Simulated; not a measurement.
# SrW: what a guessed cell relaxes into, part 2 of 2

Where does this trial cell of SrW go when cell and atoms are let free?

DFT PBE, scalar-relativistic, plane waves, PAW. Earlier steps stand in the parts before.

## 4. Full relaxation

The end of the coarse run is made exact in the group found at a tolerance of 0.06 Å and reduced to its primitive cell.

File input.yaml:

```yaml
crystal:
  lattice:
    - [1.5318977542, 0.8844415807, 5.6379532973]
    - [-1.5318977542, 0.8844415807, 5.6379532973]
    - [0.0, -1.7688831615, 5.6379532973]
  atoms:
    - { symbol: Sr, position: [0.5, 0.5, 0.5] }
    - { symbol: W, position: [0.0, 0.0, 0.0] }
basis:
  ecutwfc: 420
kpoints:
  mp_grid: { grid: [24, 24, 24] }
hamiltonian:
  xc: pbe
scf:
  occupations: { method: gaussian, width: 0.1 }
output:
  forces: true
  stress: true
  eigenvalues: true
relax:
  adjacent_minimum: "off"
  f_tol: 0.01
  max_steps: 80
  cell: { stress_tol: 0.05 }
```

Command:

```
dft run input.yaml --threads 1 --pin off --max-ram 2048MiB --backend cpu --events-out ev --progress --plain --runs-dir out
```

The log of the run:

```text
Warning: RAYON_NUM_THREADS=1 ignored (pool sized by the plan → 1); use --threads N
basis.fft_grid_basis auto: the FFT boxes are laid along the combinations [[1, 0, -1], [0, 1, -1], [0, 0, 1]] of the cell's own vectors, 3.064, 3.064 and 5.909 Å long. The dense box has 24×24×40 points. Along the cell's own vectors, as sized, it would have 40×40×40, 2.78 times as many. Of the 12 symmetry operations that the crystal satisfies within crystal.symmetry.tolerance (time reversal apart; of a slab, those that keep its plane) the dense box along the cell's own vectors carries 12, and the one as laid loses 8 of those. basis.fft_grid_basis: typed keeps the cell's own vectors: state it where this run's energies or levels are differenced outside the engine with another run's, or held beside a run that keeps those vectors.
Engine: dft, aarch64-unknown-linux-gnu
Pseudopotentials: kind: paw
Pseudopotential: Sr, paw, valence charge 10, recommended cutoff 420 eV (normal), Sr.paw
Pseudopotential: W, paw, valence charge 14, recommended cutoff 420 eV (normal), W.paw
Functional definition: PBE
  parameter kappa = 0.804
  parameter beta = 0.06672455060314922
  exchange = pbe_x(kappa = kappa, mu = beta*pi^2/3)
  correlation = pbe_c(beta = beta)
Crystal: 2 atoms, lattice volume = 45.832 Å³
Basis set: ecut = 420 eV, 883 PW (Γ), FFT grids on a1−a3, a2−a3, a3, exchange–correlation on 48×48×80 points (8 copies of the dense FFT grid, shifted against one another)
Bands: 16, of which v1, the nominal top of the filled ones, is band 12 counted from 1 (11 counted from 0)
Symmetry: 12 space group operations
Space group: R-3m (ITA 166), of the structure as read, at distance tolerance 3.6e-5 Å
k-points: 1313 of 13824
Non-local potential: Sr, projectors of the file, l = 0: 3, l = 1: 2, l = 2: 2
Non-local potential: W, projectors of the file, l = 0: 3, l = 1: 2, l = 2: 2, l = 3: 1
PAW form: soft (Blöchl's): semilocal exchange-correlation on the pseudo side does not see the compensation charge
PAW one-centre angular grid: Sr, 110 points (default); XC on 64 Gauss nodes
PAW one-centre angular grid: W, 590 points (default); XC on 64 Gauss nodes
Initial density: superposition of atomic densities (neutral atoms: chi_scale 0, normalization atom), corrected by the library's trained network
Initial wavefunctions: pseudopotential atomic-orbital guess
Functional: x = pbe(κ = 0.804, μ = 0.2195149727645171), c = pbe(β = 0.06672455060314922)
SCF iter   1: F=—  HF=-13925.981508 eV  |F-HF|=—  |Δ(HF+E_count)|=         —  Δρ=8.74e-3  dr2=1.27e-1  ethr=1.77e-3  ⟨swp⟩=6.5  Hψ=134889  notcnv=0
preconditioner: auto → Kerker (q_TF=auto, 2.449 Å⁻¹)  [metal: Δε(μ)=0.005 eV  Ē_g=10.294 eV  σ=0.100 eV  W_gap=0.03  n_scr=10 (ndim 8)  ℏωp=20.5 eV  f_vac=0.000  D(μ)=1.49/eV (n_scr^D=10)]
SCF iter   2: F=—  HF=-13925.968301 eV  |F-HF|=—  |Δ(HF+E_count)|=   1.32e-2  Δρ=4.18e-3  dr2=1.52e-2  ethr=5.30e-4  ⟨swp⟩=1.0  Hψ=31529  notcnv=0
SCF iter   3: F=—  HF=-13925.965259 eV  |F-HF|=—  |Δ(HF+E_count)|=   3.04e-3  Δρ=1.29e-3  dr2=2.13e-3  ethr=6.34e-5  ⟨swp⟩=1.7  Hψ=24148  notcnv=0
SCF iter   4: F=—  HF=-13925.964927 eV  |F-HF|=—  |Δ(HF+E_count)|=   3.32e-4  Δρ=3.39e-4  dr2=4.27e-5  ethr=8.88e-6  ⟨swp⟩=1.7  Hψ=22711  notcnv=0
SCF iter   5: F=—  HF=-13925.964915 eV  |F-HF|=—  |Δ(HF+E_count)|=   1.16e-5  Δρ=5.95e-5  dr2=1.28e-6  ethr=1.78e-7  ⟨swp⟩=2.1  Hψ=26804  notcnv=0
SCF iter   6: F=—  HF=-13925.964915 eV  |F-HF|=—  |Δ(HF+E_count)|=   1.48e-7  Δρ=1.61e-5  dr2=2.34e-7  ethr=4.17e-10  ⟨swp⟩=7.5  Hψ=113456  notcnv=0
SCF iter   7: F=-13925.964915 eV  HF=-13925.964915 eV  |F-HF|=9.95e-9  |Δ(HF+E_count)|=   1.21e-8  Δρ=4.02e-6  dr2=1.66e-8  ethr=4.17e-10  ⟨swp⟩=4.1  Hψ=67210  notcnv=0
SCF 1 converged in 7 iterations: F = -13925.964915 eV  dr2 = 1.66e-8
relax step   1: F+E_penalty+E_count = -13925.96491533 eV  Δ(F+E_penalty+E_count) = +0.000e0 eV  max|allowed force component| = 2.104e-30 eV/Å  Δτ_max = 0.0000 Å  P = -0.509 GPa  Ω = 45.832 Å³  (7 SCF iters, dr2 threshold 1.00e-7 eV, accepted)
Crystal: 2 atoms, lattice volume = 45.298 Å³
Basis set: ecut = 420 eV, 871 PW (Γ), FFT grids on a1−a3, a2−a3, a3, exchange–correlation on 48×48×80 points (8 copies of the dense FFT grid, shifted against one another)
Initial density: handed on by an earlier stage of this run
Initial wavefunctions: those handed on with the density
iter 1 solved again at ethr=3.33e-5 eV; its pass at ethr=3.10e-3 eV (dr2=7.99e-3 eV) is discarded
SCF iter   1: F=—  HF=-13925.965976 eV  |F-HF|=—  |Δ(HF+E_count)|=         —  Δρ=1.83e-3  dr2=8.01e-3  ethr=3.33e-5  ⟨swp⟩=1.0  Hψ=119473  notcnv=0
preconditioner: auto → Kerker (q_TF=auto, 2.454 Å⁻¹)  [metal: Δε(μ)=0.001 eV  Ē_g=10.373 eV  σ=0.100 eV  W_gap=0.00  n_scr=10 (ndim 8)  ℏωp=20.6 eV  f_vac=0.000  D(μ)=1.61/eV (n_scr^D=16)]
SCF iter   2: F=—  HF=-13925.965143 eV  |F-HF|=—  |Δ(HF+E_count)|=   8.33e-4  Δρ=4.66e-4  dr2=4.03e-4  ethr=3.33e-5  ⟨swp⟩=1.2  Hψ=21246  notcnv=0
SCF iter   3: F=—  HF=-13925.965096 eV  |F-HF|=—  |Δ(HF+E_count)|=   4.75e-5  Δρ=2.24e-4  dr2=4.30e-5  ethr=1.68e-6  ⟨swp⟩=1.0  Hψ=21028  notcnv=0
SCF iter   4: F=—  HF=-13925.965080 eV  |F-HF|=—  |Δ(HF+E_count)|=   1.63e-5  Δρ=2.94e-5  dr2=5.89e-7  ethr=1.79e-7  ⟨swp⟩=2.7  Hψ=34899  notcnv=0
SCF iter   5: F=-13925.965080 eV  HF=-13925.965080 eV  |F-HF|=8.31e-9  |Δ(HF+E_count)|=   1.93e-8  Δρ=6.61e-6  dr2=2.31e-8  ethr=8.33e-10  ⟨swp⟩=6.1  Hψ=98436  notcnv=0
SCF 2 converged in 5 iterations: F = -13925.965080 eV  dr2 = 2.31e-8
relax step   2: F+E_penalty+E_count = -13925.96507954 eV  Δ(F+E_penalty+E_count) = -1.642e-4 eV  max|allowed force component| = 5.206e-29 eV/Å  Δτ_max = 0.0000 Å  P = +0.458 GPa  Ω = 45.298 Å³  energy of the carried Pulay correction = +7.278e-5 eV  (5 SCF iters, dr2 threshold 2.00e-7 eV, accepted)
Crystal: 2 atoms, lattice volume = 45.545 Å³
iter 1 solved again at ethr=5.48e-6 eV; its pass at ethr=3.10e-3 eV (dr2=1.32e-3 eV) is discarded
SCF iter   1: F=—  HF=-13925.965585 eV  |F-HF|=—  |Δ(HF+E_count)|=         —  Δρ=7.60e-4  dr2=1.33e-3  ethr=5.48e-6  ⟨swp⟩=2.0  Hψ=133262  notcnv=0
preconditioner: auto → Kerker (q_TF=auto, 2.452 Å⁻¹)  [metal: Δε(μ)=0.003 eV  Ē_g=10.345 eV  σ=0.100 eV  W_gap=0.02  n_scr=10 (ndim 8)  ℏωp=20.6 eV  f_vac=0.000  D(μ)=1.59/eV (n_scr^D=16)]
SCF iter   2: F=—  HF=-13925.965444 eV  |F-HF|=—  |Δ(HF+E_count)|=   1.40e-4  Δρ=1.91e-4  dr2=5.58e-5  ethr=5.48e-6  ⟨swp⟩=1.4  Hψ=21701  notcnv=0
SCF iter   3: F=—  HF=-13925.965426 eV  |F-HF|=—  |Δ(HF+E_count)|=   1.82e-5  Δρ=8.94e-5  dr2=1.23e-5  ethr=2.32e-7  ⟨swp⟩=1.1  Hψ=21413  notcnv=0
SCF iter   4: F=—  HF=-13925.965424 eV  |F-HF|=—  |Δ(HF+E_count)|=   1.81e-6  Δρ=3.49e-5  dr2=9.73e-7  ethr=5.12e-8  ⟨swp⟩=1.9  Hψ=24045  notcnv=0
SCF iter   5: F=-13925.965424 eV  HF=-13925.965424 eV  |F-HF|=6.71e-8  |Δ(HF+E_count)|=   1.71e-7  Δρ=7.61e-6  dr2=7.86e-8  ethr=8.33e-10  ⟨swp⟩=6.0  Hψ=99694  notcnv=0
SCF 3 converged in 5 iterations: F = -13925.965424 eV  dr2 = 7.86e-8
relax step   3: F+E_penalty+E_count = -13925.96542402 eV  Δ(F+E_penalty+E_count) = -3.445e-4 eV  max|allowed force component| = 1.262e-29 eV/Å  Δτ_max = 0.0000 Å  P = -0.006 GPa  Ω = 45.545 Å³  energy of the carried Pulay correction = +3.921e-5 eV  (5 SCF iters, dr2 threshold 2.00e-7 eV, accepted)
Initial wavefunctions: pseudopotential atomic-orbital guess (no wavefunctions were taken with the density)
iter 1 solved again at ethr=2.47e-6 eV; its pass at ethr=3.10e-3 eV (dr2=5.92e-4 eV) is discarded
SCF iter   1: F=—  HF=-13925.965392 eV  |F-HF|=—  |Δ(HF+E_count)|=         —  Δρ=1.23e-5  dr2=1.06e-7  ethr=2.47e-6  ⟨swp⟩=2.9  Hψ=187046  notcnv=0
eigensolver tolerance schedule: the retry pair's looser diagonalisation over-reported the residual by 5606.29 of it (diagonalisation noise at an unbounded share of the residual, at the tolerance the schedule requests for it); recorded, not acted on — ethr = c·dr2/N_el stays at c = 1.0e-1
preconditioner: auto → Kerker (q_TF=auto, 2.452 Å⁻¹)  [metal: Δε(μ)=0.002 eV  Ē_g=10.349 eV  σ=0.100 eV  W_gap=0.01  n_scr=10 (ndim 8)  ℏωp=20.6 eV  f_vac=0.000  D(μ)=1.60/eV (n_scr^D=16)]
SCF iter   2: F=—  HF=-13925.965386 eV  |F-HF|=—  |Δ(HF+E_count)|=   6.00e-6  Δρ=5.49e-6  dr2=5.50e-9  ethr=4.40e-10  ⟨swp⟩=3.4  Hψ=44647  notcnv=0
SCF iter   3: F=—  HF=-13925.965386 eV  |F-HF|=—  |Δ(HF+E_count)|=  4.67e-10  Δρ=2.60e-6  dr2=1.76e-9  ethr=2.29e-11  ⟨swp⟩=1.5  Hψ=23468  notcnv=0
SCF iter   4: F=—  HF=-13925.965386 eV  |F-HF|=—  |Δ(HF+E_count)|=  1.26e-10  Δρ=4.26e-7  dr2=5.22e-11  ethr=7.32e-12  ⟨swp⟩=2.1  Hψ=36550  notcnv=0
SCF iter   5: F=-13925.965386 eV  HF=-13925.965386 eV  |F-HF|=1.82e-12  |Δ(HF+E_count)|=  1.27e-11  Δρ=6.71e-8  dr2=5.43e-12  ethr=1.00e-12  ⟨swp⟩=6.8  Hψ=104649  notcnv=0
SCF 4 converged in 5 iterations: F = -13925.965386 eV  dr2 = 5.43e-12
relax step   4: F+E_penalty+E_count = -13925.96538550 eV  Δ(F+E_penalty+E_count) = +3.852e-5 eV  max|allowed force component| = 8.415e-30 eV/Å  Δτ_max = 0.0000 Å  P = -0.005 GPa  Ω = 45.545 Å³  stress off target by 1.77e-2 GPa  SCF on the basis re-selected at this cell (its energy is not comparable with the rows above)  (5 SCF iters)
basis re-selected at this cell: Δ(F+E_penalty+E_count) = +3.852e-5 eV, ΔP = +0.000 GPa vs the last step (what re-selecting the basis moved, of the pressure what is left beyond the Pulay correction that the steps carried, after the strain that the cell walked since its last selection, with what the two solves' SCF thresholds leave and, on support functions, any second-order correction that the steps lacked; it is no measure of the basis error at this ecutwfc). This SCF's stress stands 1.77e-2 GPa from its target on what of the cell is left free (relax.cell.stress_tol is 5.00e-2 GPa) and its largest allowed force component is 8.41e-30 eV/Å (relax.f_tol is 1.00e-2 eV/Å): within both
SCF converged after 5 iterations
Free energy (F): -13925.965386 eV
Harris-Foulkes:  -13925.965386 eV  (|F-HF|=1.82e-12)
Internal energy: -13925.957409 eV  (E = F + TS)
E sigma→0 (E₀):  -13925.961397 eV
Entropy (-TS):   -0.007977 eV (-3.988 meV/atom)
Fermi energy:    14.221993 eV
--- Per-component energies (eV) ---
  E_band       = -223.839092
  E_kinetic    = 693.324741
  E_local      = -1449.656989  (includes V_loc(G=0)·N_el)
  E_nonlocal   = 204.222718
  E_hartree    = 446.062738
  E_xc         = -438.668001
  E_vxc        = -398.939638  (∫ρ·V_xc dr)
  E_paw        = -11256.875315  (= ΣΔE_a)
  E_vpaw       = -164.915378  (= ΣTr[D̂ρ^β])
  E_aug_tail   = -0.000065  (compensation charges beyond the density's cutoff)
  E_ewald      = -2124.367236
  E_smearing   = -0.007977  (= −TS)
  E_closure    = -0.000000  (closes the sum)
  Σ components = -13925.965386   (vs F -13925.965386, Δ=0.00e0)
--- Forces (eV/Å), atoms counted from 1 ---
  atom   1  Sr     0.00000000    -0.00000000     0.00000000
  atom   2  W      0.00000000     0.00000000    -0.00000000
  max |Σ_I F_I| component: 1.68e-29 eV/Å
--- Stress (GPa, compression-positive) ---
       -0.016702       0.000000       0.000000
        0.000000      -0.016702      -0.000000
        0.000000      -0.000000       0.017702
  P = ⅓ Tr σ = -0.0052 GPa (-0.052 kbar)
--- Band table (eV; the first three rows and the last of 1313) ---
  k-point 0: bands = ["-59.5765", "-23.8139", "-23.4940", "-23.4940", "-21.4604", "-3.3527", "-2.2183", "-2.2183", "7.9099", "11.6581", "14.3333", "14.3333", "14.8548", "15.3054", "16.1083", "16.1083"]
  k-point 1: bands = ["-59.5760", "-23.8129", "-23.5015", "-23.4958", "-21.4523", "-3.3442", "-2.2735", "-2.2295", "7.9692", "11.7165", "14.2808", "14.3792", "14.9060", "15.1538", "16.1057", "16.1860"]
  k-point 2: bands = ["-59.5747", "-23.8100", "-23.5232", "-23.5010", "-21.4285", "-3.3191", "-2.4327", "-2.2620", "8.1440", "11.8826", "14.1315", "14.5158", "14.8210", "15.0675", "16.0949", "16.2772"]
  k-point 1312: bands = ["-59.5765", "-23.8202", "-23.4940", "-23.4940", "-21.4498", "-3.4251", "-2.2193", "-2.2193", "8.7221", "11.6639", "13.3271", "14.3797", "14.3797", "15.0647", "16.4044", "16.4044"]
--- Relaxed structure (3 steps of the walk, 3 accepted, 1 SCFs on fresh bases) ---
  F+E_penalty+E_count = -13925.96538550 eV   max|allowed force component| = 8.415e-30 eV/Å   (the final SCF, on the basis selected at the relaxed cell)
  cell:  # Å, volume = 45.5455 Å³
    - [1.5283074425420835, 0.8823687133395405, 5.629022208143448]
    - [-1.5283074425420835, 0.8823687133395405, 5.629022208143448]
    - [-1.9802301906590563e-36, -1.7647374267290012, 5.6290222081356225]
  atoms:
    - { symbol: Sr, position: [0.49999999999999994, 0.49999999999999994, 0.49999999999999994] }
    - { symbol: W, position: [-3.402640998104261e-36, -3.402640998104261e-36, -2.2684920225083793e-36] }
```

Wall time 3.7 min (1 thread of Arm Neoverse V1, shared host); peak memory 1.1 GiB.

Relaxation path:

```csv
step,E - E(step 1) (eV/cell),largest force component (eV/Å),pressure (GPa),volume (Å³)
1,0.0000,0.0000,-0.51,45.83
2,-0.0002,0.0000,0.46,45.30
3,-0.0005,0.0000,-0.01,45.55
4,-0.0005,0.0000,-0.01,45.55
```

Step 1 is the start. Step 4 repeats the geometry before it on a plane-wave basis chosen anew for that cell, so its energy need not be comparable with the rows above.

Lengths and angles in the start's conventional setting:

|  | before | after | change |
| --- | --- | --- | --- |
| a (Å) | 3.064 | 3.057 | -0.2 % |
| b (Å) | 3.064 | 3.057 | -0.2 % |
| c (Å) | 16.914 | 16.887 | -0.2 % |
| volume (Å³/atom) | 22.92 | 22.77 | -0.6 % |
| shortest distance (Å) | 3.064 | 3.057 | -0.2 % |
| space group (0.01 Å) | R-3m | R-3m | same |

The run keeps the 12 symmetry operations of the start, so it could not have lowered the symmetry.

## 5. Changing settings: mp_grid.grid [30, 30, 30]

File input.yaml:

```yaml
crystal:
  lattice:
    - [1.5283074425, 0.8823687133, 5.6290222081]
    - [-1.5283074425, 0.8823687133, 5.6290222081]
    - [0.0, -1.7647374267, 5.6290222081]
  atoms:
    - { symbol: Sr, position: [0.5, 0.5, 0.5] }
    - { symbol: W, position: [0.0, 0.0, 0.0] }
basis:
  ecutwfc: 420
kpoints:
  mp_grid: { grid: [30, 30, 30] }
hamiltonian:
  xc: pbe
scf:
  occupations: { method: gaussian, width: 0.1 }
output:
  forces: true
  eigenvalues: true
  stress: true
```

Command:

```
dft run input.yaml --threads 1 --pin off --max-ram 2048MiB --backend cpu --events-out ev --progress --plain --runs-dir out
```

The log of the run (excerpt; [...] marks lines left out):

```text
Warning: RAYON_NUM_THREADS=1 ignored (pool sized by the plan → 1); use --threads N
[...]
Pseudopotentials: kind: paw
Pseudopotential: Sr, paw, valence charge 10, recommended cutoff 420 eV (normal), Sr.paw
Pseudopotential: W, paw, valence charge 14, recommended cutoff 420 eV (normal), W.paw
Functional definition: PBE
[...]
Crystal: 2 atoms, lattice volume = 45.545 Å³
Basis set: ecut = 420 eV, 871 PW (Γ), FFT grids on a1−a3, a2−a3, a3, exchange–correlation on 48×48×80 points (8 copies of the dense FFT grid, shifted against one another)
Bands: 16, of which v1, the nominal top of the filled ones, is band 12 counted from 1 (11 counted from 0)
Symmetry: 12 space group operations
Space group: R-3m (ITA 166), of the structure as read, at distance tolerance 3.6e-5 Å
k-points: 2496 of 27000
[...]
SCF iter   1: F=—  HF=-13925.981688 eV  |F-HF|=—  |Δ(HF+E_count)|=         —  Δρ=8.71e-3  dr2=1.24e-1  ethr=1.77e-3  ⟨swp⟩=6.5  Hψ=256566  notcnv=0
[...]
SCF iter   7: F=-13925.965477 eV  HF=-13925.965477 eV  |F-HF|=6.26e-9  |Δ(HF+E_count)|=   9.54e-9  Δρ=3.64e-6  dr2=1.18e-8  ethr=4.17e-10  ⟨swp⟩=4.1  Hψ=127850  notcnv=0
[...]
SCF converged after 7 iterations
Free energy (F): -13925.965477 eV
[...]
E sigma→0 (E₀):  -13925.961507 eV
Entropy (-TS):   -0.007939 eV (-3.969 meV/atom)
Fermi energy:    14.222804 eV
[...]
--- Forces (eV/Å), atoms counted from 1 ---
  atom   1  Sr     0.00000000    -0.00000000    -0.00000000
  atom   2  W      0.00000000     0.00000000     0.00000000
[...]
--- Stress (GPa, compression-positive) ---
       -0.026326       0.000000       0.000000
        0.000000      -0.026326      -0.000000
        0.000000      -0.000000       0.024179
  P = ⅓ Tr σ = -0.0095 GPa (-0.095 kbar)
--- Band table (eV; the first three rows and the last of 2496) ---
  k-point 0: bands = ["-59.5756", "-23.8127", "-23.4934", "-23.4934", "-21.4602", "-3.3524", "-2.2182", "-2.2182", "7.9098", "11.6583", "14.3334", "14.3334", "14.8551", "15.3056", "16.1089", "16.1089"]
[...]
```

Run time: 94 s. Hardware: 1 thread of Arm Neoverse V1, shared host; peak memory 1.6 GiB.

| run | ending | energy change | pressure (GPa) | gap (eV) | force (eV/Å) | cycles | time |
| --- | --- | --- | --- | --- | --- | --- | --- |
| step 4 | converged | 0 | 0.0 | 0.00 | 0.00 | - | 3.7 min |
| variant | converged | 0.0 meV/atom | 0.0 | 0.00 | 0.00 | 7 | 94 s |

Changing the k-point mesh hardly moves the energy: 0.0 meV/atom.

## 6. Outcome

The summary covers parts 1 to 2. Changes of volume or cell count from the first structure of part 1.

```
                              quantity                                                                        value
symmetry at the end (tolerance 0.05 Å)                                                   space group R-3m (No. 166)
                     conventional cell  a = 3.057 Å, b = 3.057 Å, c = 16.887 Å, α = 90.00°, β = 90.00°, γ = 120.00°
                                volume                                                                22.77 Å³/atom
              energy over the elements                                                                +1.54 eV/atom
                       gap on the mesh                                                                 none (metal)
```

**Reading.** The space group R-3m (No. 166) is kept, and the volume per atom shrinks by 37.5 % from the first guess. The formation energy is positive, so the separate elements lie lower. No finished test with a distortion of lower symmetry is shown, so the end may be a saddle point. Spin-orbit coupling is left out for W.
